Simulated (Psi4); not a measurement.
# HF/def2-TZVPP (core potential, sweep point 4) run of CH2InN (SMILES N#[C][InH2])

Aim: the vertical ionisation energy of CH2InN at HF/def2-TZVPP (core potential, sweep point 4), from 2 runs. 

The results are computed with Psi4 1.11.

## Step 1: The molecule

CH2InN has 5 atoms, charge 0, and is taken as a singlet. SMILES: `N#[C][InH2]`. The shape is that of a PBE0-D4/def2-TZVP optimisation.

Bond lengths: N1–C2 1.154 Å, C2–In3 2.136 Å, In3–H4 1.704 Å, In3–H5 1.704 Å. Angles: N1–C2–In3 180.0°, C2–In3–H4 114.3°, C2–In3–H5 114.4°, H4–In3–H5 131.3°.

## Step 2: The energy at HF/def2-TZVPP (core potential, sweep point 4)

job.inp reads:

```
memory 1600 mb

molecule geom {
  N      0.144900    -1.912500     1.592000
  C      0.082200    -1.031400     0.848900
  In    -0.033600     0.599300    -0.526000
  H     -1.022800     0.306000    -1.881900
  H      0.879300     1.965100    -0.074400
  symmetry c1
}

set reference rhf
set puream true
set scf_type pk

energy("hf/def2-TZVPP")
```

Launch:

```console
$ psi4 -i job.inp -o job.out -n 1
```

job.out (excerpt; [...] marks lines left out):

```text
[...]
    !!!  WARNING: ECP capability is in beta. Please check occupations closely.  !!!
[...]
  Running in c1 symmetry.
[...]
  Nuclear repulsion =   91.016401269210164
[...]
  Multiplicity = 1
[...]
  Nalpha       = 18
  Nbeta        = 18
[...]
    Number of basis functions: 140
[...]
   @RHF iter   1:  -282.64465930193808   -1.86879e+00   2.67898e-03 DIIS/ADIIS
[...]
   @RHF iter   9:  -282.70249438484223   -1.34644e-07   6.05101e-07 DIIS
[...]
    Orbital Energies [Eh]
    ---------------------
    Doubly Occupied:
       1A    -15.561264     2A    -11.236455     3A     -5.424501
       4A     -3.686355     5A     -3.677629     6A     -3.675501
       7A     -1.199890     8A     -1.075590     9A     -1.068391
      10A     -1.066584    11A     -1.065148    12A     -1.061689
      13A     -0.665891    14A     -0.560792    15A     -0.483477
      16A     -0.473129    17A     -0.460806    18A     -0.438182
[...]
  @RHF Final Energy:  -282.70249438484223
   => Energetics <=
    Nuclear Repulsion Energy =             91.0164012692101636
    One-Electron Energy =                -641.6752099917698615
    Two-Electron Energy =                 267.9563143377174583
    Total Energy =                       -282.7024943848422254
[...]
 Multipole Moments:
 ------------------------------------------------------------------------------------
     Multipole            Electronic (a.u.)      Nuclear  (a.u.)        Total (a.u.)
 ------------------------------------------------------------------------------------
 L = 1.  Multiply by 2.5417464519 to convert [e a0] to [Debye]
 Dipole X            :         -1.8150891            1.7154038           -0.0996854
 Dipole Y            :         25.5511133          -24.1470439            1.4040695
 Dipole Z            :        -21.5444604           20.3605645           -1.1838960
 Magnitude           :                                                    1.8392819
[...]
```

It took 9 s on 1 thread of Intel Xeon Platinum 8488C (Sapphire Rapids), shared host; peak memory 0.93 GiB.

## Step 3: The doublet cation

calc.dat reads:

```
memory 1600 mb

molecule mol {
  1 2
  N      0.144900    -1.912500     1.592000
  C      0.082200    -1.031400     0.848900
  In    -0.033600     0.599300    -0.526000
  H     -1.022800     0.306000    -1.881900
  H      0.879300     1.965100    -0.074400
  symmetry c1
}

set basis def2-TZVPP
set reference uhf
set puream true
set scf_type pk
set maxiter 150

energy('hf')
```

Launch:

```console
$ psi4 -i calc.dat -o calc.out -n 1
```

calc.out (excerpt; [...] marks lines left out):

```text
[...]
    !!!  WARNING: ECP capability is in beta. Please check occupations closely.  !!!
[...]
  Running in c1 symmetry.
[...]
  Nuclear repulsion =   91.016401269210164
[...]
  Multiplicity = 2
[...]
  Nalpha       = 18
  Nbeta        = 17
[...]
    Number of basis functions: 140
[...]
   @UHF iter   1:  -282.21395466597272   -1.43808e+00   2.64028e-03 DIIS/ADIIS
[...]
   @UHF iter  18:  -282.30038286247964   -3.36092e-07   6.84972e-07 DIIS
[...]
   @S^2 Observed:                9.783085305E-01
[...]
    Orbital Energies [Eh]
    ---------------------
    Alpha Occupied:
       1A    -15.763119     2A    -11.419156     3A     -5.690902
       4A     -3.951602     5A     -3.948162     6A     -3.940797
       7A     -1.402970     8A     -1.349462     9A     -1.335955
      10A     -1.334121    11A     -1.329402    12A     -1.325796
      13A     -0.914334    14A     -0.818311    15A     -0.796747
      16A     -0.704552    17A     -0.663379    18A     -0.655959
    Alpha Virtual:
      19A     -0.201066    20A     -0.138511    21A     -0.093980
      22A     -0.075417    23A     -0.049913    24A     -0.039647
      25A     -0.034442    26A      0.008811    27A      0.010268
[...]
  @UHF Final Energy:  -282.30038286247964
   => Energetics <=
    Nuclear Repulsion Energy =             91.0164012692101636
    One-Electron Energy =                -633.0448948788156258
    Two-Electron Energy =                 259.7281107471258110
    Total Energy =                       -282.3003828624796370
  UHF NO Occupations:
  HONO-2 :   16  A 1.9649215
  HONO-1 :   17  A 1.9396057
[...]
 Multipole Moments:
 ------------------------------------------------------------------------------------
     Multipole            Electronic (a.u.)      Nuclear  (a.u.)        Total (a.u.)
 ------------------------------------------------------------------------------------
 L = 1.  Multiply by 2.5417464519 to convert [e a0] to [Debye]
 Dipole X            :         -1.8574460            1.7154038           -0.1420422
 Dipole Y            :         26.1391331          -24.1470439            1.9920892
 Dipole Z            :        -22.0411003           20.3605645           -1.6805358
 Magnitude           :                                                    2.6101334
[...]
```

It took 14 s on 1 thread of Intel Xeon Platinum 8488C (Sapphire Rapids), shared host; peak memory 0.93 GiB.

## Step 4: What came out

Level: HF/def2-TZVPP (core potential, sweep point 4).

| quantity | value |
| --- | --- |
| singlet CH2InN: total energy | -282.70249 Eh |
| singlet CH2InN: dipole moment | 4.67 D |
| singlet CH2InN: HOMO energy | -11.92 eV |
| singlet CH2InN: LUMO energy | -0.09 eV |
| singlet CH2InN: HOMO–LUMO gap | 11.83 eV |
| doublet cation: total energy | -282.30038 Eh |
| doublet cation: HOMO energy (highest over α and β) | -16.90 eV |
| doublet cation: LUMO energy (lowest over α and β) | -9.93 eV |
| doublet cation: ⟨S²⟩ | 0.978 |
| vertical ionisation energy (to the doublet cation) | 10.942 eV |

Removing an electron at fixed nuclei costs 10.94 eV (1056 kJ/mol). The negative HOMO energy of the first species, 11.92 eV, lies 0.98 eV above that difference. ⟨S²⟩ (doublet cation) is 0.98 where a pure doublet has 0.75: the reference is spin-contaminated.
